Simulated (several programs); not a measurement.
# KH (NiAs type) from semi-empirical methods to plane-wave DFT

KH in the NiAs-type structure, relaxed with r2SCAN in the unnamed code, was computed with several methods. It is hexagonal, P6_3/mmc (No. 194); a = 3.896 Å, c = 6.864 Å in the conventional setting, 22.56 Å³ an atom. Around K lie 6 H at 2.83 Å; around H lie 6 K at 2.83 Å. Computed, not measured; no magnetism was allowed, and whether the structure is a known phase isn't checked.

```cif
data_structure
_symmetry_space_group_name_H-M 'P 1'
_symmetry_Int_Tables_number 1
_cell_length_a 3.8961
_cell_length_b 3.8961
_cell_length_c 6.8645
_cell_angle_alpha 90.000
_cell_angle_beta 90.000
_cell_angle_gamma 120.000
_cell_volume 90.24
loop_
_atom_site_label
_atom_site_type_symbol
_atom_site_fract_x
_atom_site_fract_y
_atom_site_fract_z
_atom_site_occupancy
K1 K 0.00000 0.00000 0.00000 1
K2 K 0.00000 0.00000 0.50000 1
H1 H 0.33333 0.66667 0.25000 1
H2 H 0.66667 0.33333 0.75000 1
```

Gaps and times are for a single point on this cell; volume and bulk modulus come from each method's own relaxation or energy curve at fixed shape, which is too stiff where a cell has free coordinates or axes. Times are rough, from shared hosts (Arm Neoverse V1; Intel Xeon Platinum 8488C; Intel Xeon Processor @ 2.50GHz), and each method has its own mesh and cell size. A double dagger marks a value from a curve with shape and coordinates held. PM6 (MOPAC), PM7 (MOPAC), GFN1-xTB (tblite), GFN2-xTB (tblite) treat a cluster of cells at its zone centre, which samples few k points: where these miss a band edge, the gap comes out too large for that reason alone. Gaps from k meshes are read at a limited set of points (mesh, symmetry points, PBE's band edges), so each method's own least gap may be somewhat smaller. xTB and the PM methods were fitted mostly to molecules, and can miss a solid's gap by electronvolts. Minimal bases can be far off for gaps. Times of the plane-wave ladder aren't listed, since it ran on unlike processors and cards. GLLB-SC's gap includes the derivative discontinuity. G0W0 is at finite bands, cutoff and mesh. d marks a direct gap, i an indirect one (no mark: not told apart), a dash a value that wasn't computed or didn't pass its checks.

```json
{"method": "PBEsol", "kind": "semilocal", "gap (eV)": "–", "own volume (Å³/atom)": "21.94", "bulk modulus (GPa)": "–", "atoms computed": "4", "processor time": "–"}
{"method": "light PBE (260 eV and a coarse mesh)", "kind": "light plane-wave", "gap (eV)": "3.43 i", "own volume (Å³/atom)": "–", "bulk modulus (GPa)": "–", "atoms computed": "4", "processor time": "1.1 s"}
{"method": "PM6 (MOPAC)", "kind": "semi-empirical", "gap (eV)": "6.96", "own volume (Å³/atom)": "–", "bulk modulus (GPa)": "–", "atoms computed": "cluster", "processor time": "–"}
{"method": "PM7 (MOPAC)", "kind": "semi-empirical", "gap (eV)": "6.80", "own volume (Å³/atom)": "21.73‡", "bulk modulus (GPa)": "–", "atoms computed": "cluster", "processor time": "–"}
{"method": "GFN1-xTB (tblite)", "kind": "tight binding", "gap (eV)": "6.69", "own volume (Å³/atom)": "–", "bulk modulus (GPa)": "–", "atoms computed": "cluster", "processor time": "–"}
{"method": "GFN2-xTB (tblite)", "kind": "tight binding", "gap (eV)": "4.88", "own volume (Å³/atom)": "–", "bulk modulus (GPa)": "–", "atoms computed": "cluster", "processor time": "–"}
{"method": "PBE", "kind": "semilocal", "gap (eV)": "3.43 i", "own volume (Å³/atom)": "23.15", "bulk modulus (GPa)": "–", "atoms computed": "4", "processor time": "–"}
{"method": "LDA", "kind": "semilocal", "gap (eV)": "3.04 i", "own volume (Å³/atom)": "20.39", "bulk modulus (GPa)": "–", "atoms computed": "4", "processor time": "–"}
{"method": "PBE/SZV (CP2K)", "kind": "small basis", "gap (eV)": "0.45 i", "own volume (Å³/atom)": "24.06‡", "bulk modulus (GPa)": "–", "atoms computed": "4", "processor time": "–"}
{"method": "r2SCAN", "kind": "semilocal", "gap (eV)": "3.91 i", "own volume (Å³/atom)": "22.56", "bulk modulus (GPa)": "–", "atoms computed": "4", "processor time": "–"}
{"method": "PBE/DZVP (CP2K)", "kind": "small basis", "gap (eV)": "3.29 i", "own volume (Å³/atom)": "21.58‡", "bulk modulus (GPa)": "–", "atoms computed": "4", "processor time": "–"}
{"method": "GLLB-SC (GPAW)", "kind": "model potential", "gap (eV)": "7.67", "own volume (Å³/atom)": "–", "bulk modulus (GPa)": "–", "atoms computed": "4", "processor time": "–"}
{"method": "PBE/single zeta (GPAW)", "kind": "small basis", "gap (eV)": "3.54 i", "own volume (Å³/atom)": "–", "bulk modulus (GPa)": "–", "atoms computed": "4", "processor time": "–"}
{"method": "G0W0@LDA (140 eV screening cutoff)", "kind": "many-body", "gap (eV)": "5.58", "own volume (Å³/atom)": "–", "bulk modulus (GPa)": "–", "atoms computed": "4", "processor time": "–"}
{"method": "G0W0@r2SCAN (140 eV screening cutoff)", "kind": "many-body", "gap (eV)": "6.14", "own volume (Å³/atom)": "–", "bulk modulus (GPa)": "–", "atoms computed": "4", "processor time": "–"}
{"method": "PBE0", "kind": "hybrid", "gap (eV)": "5.21 i", "own volume (Å³/atom)": "–", "bulk modulus (GPa)": "–", "atoms computed": "4", "processor time": "–"}
{"method": "HSE06", "kind": "hybrid", "gap (eV)": "4.48 i", "own volume (Å³/atom)": "22.85", "bulk modulus (GPa)": "–", "atoms computed": "4", "processor time": "–"}
{"method": "Hartree-Fock", "kind": "exact exchange", "gap (eV)": "11.02 i", "own volume (Å³/atom)": "–", "bulk modulus (GPa)": "–", "atoms computed": "4", "processor time": "–"}
{"method": "r2SCAN0", "kind": "hybrid", "gap (eV)": "5.48 i", "own volume (Å³/atom)": "–", "bulk modulus (GPa)": "–", "atoms computed": "4", "processor time": "–"}
{"method": "DDH-PBE0", "kind": "hybrid", "gap (eV)": "6.05 i", "own volume (Å³/atom)": "–", "bulk modulus (GPa)": "–", "atoms computed": "4", "processor time": "–"}
{"method": "G0W0@HSE06 (140 eV screening cutoff)", "kind": "many-body", "gap (eV)": "6.44", "own volume (Å³/atom)": "–", "bulk modulus (GPa)": "–", "atoms computed": "4", "processor time": "–"}
{"method": "G0W0@PBE (220 eV screening cutoff)", "kind": "many-body", "gap (eV)": "5.82", "own volume (Å³/atom)": "–", "bulk modulus (GPa)": "–", "atoms computed": "4", "processor time": "–"}
```

Against HSE06 (4.48 eV) and with closed or daggered gaps left aside, the nearest gap at the points sampled is that of GFN2-xTB (tblite) (+0.40 eV) and the farthest that of Hartree-Fock (+6.54 eV). HSE06 is only a yardstick of convenience: for gaps this wide it usually falls short of measured ones, so a larger value can be the better one.

Volumes against r2SCAN's: PBEsol -2.7 %, PBE +2.6 %, LDA -9.6 %, HSE06 +1.3 %.
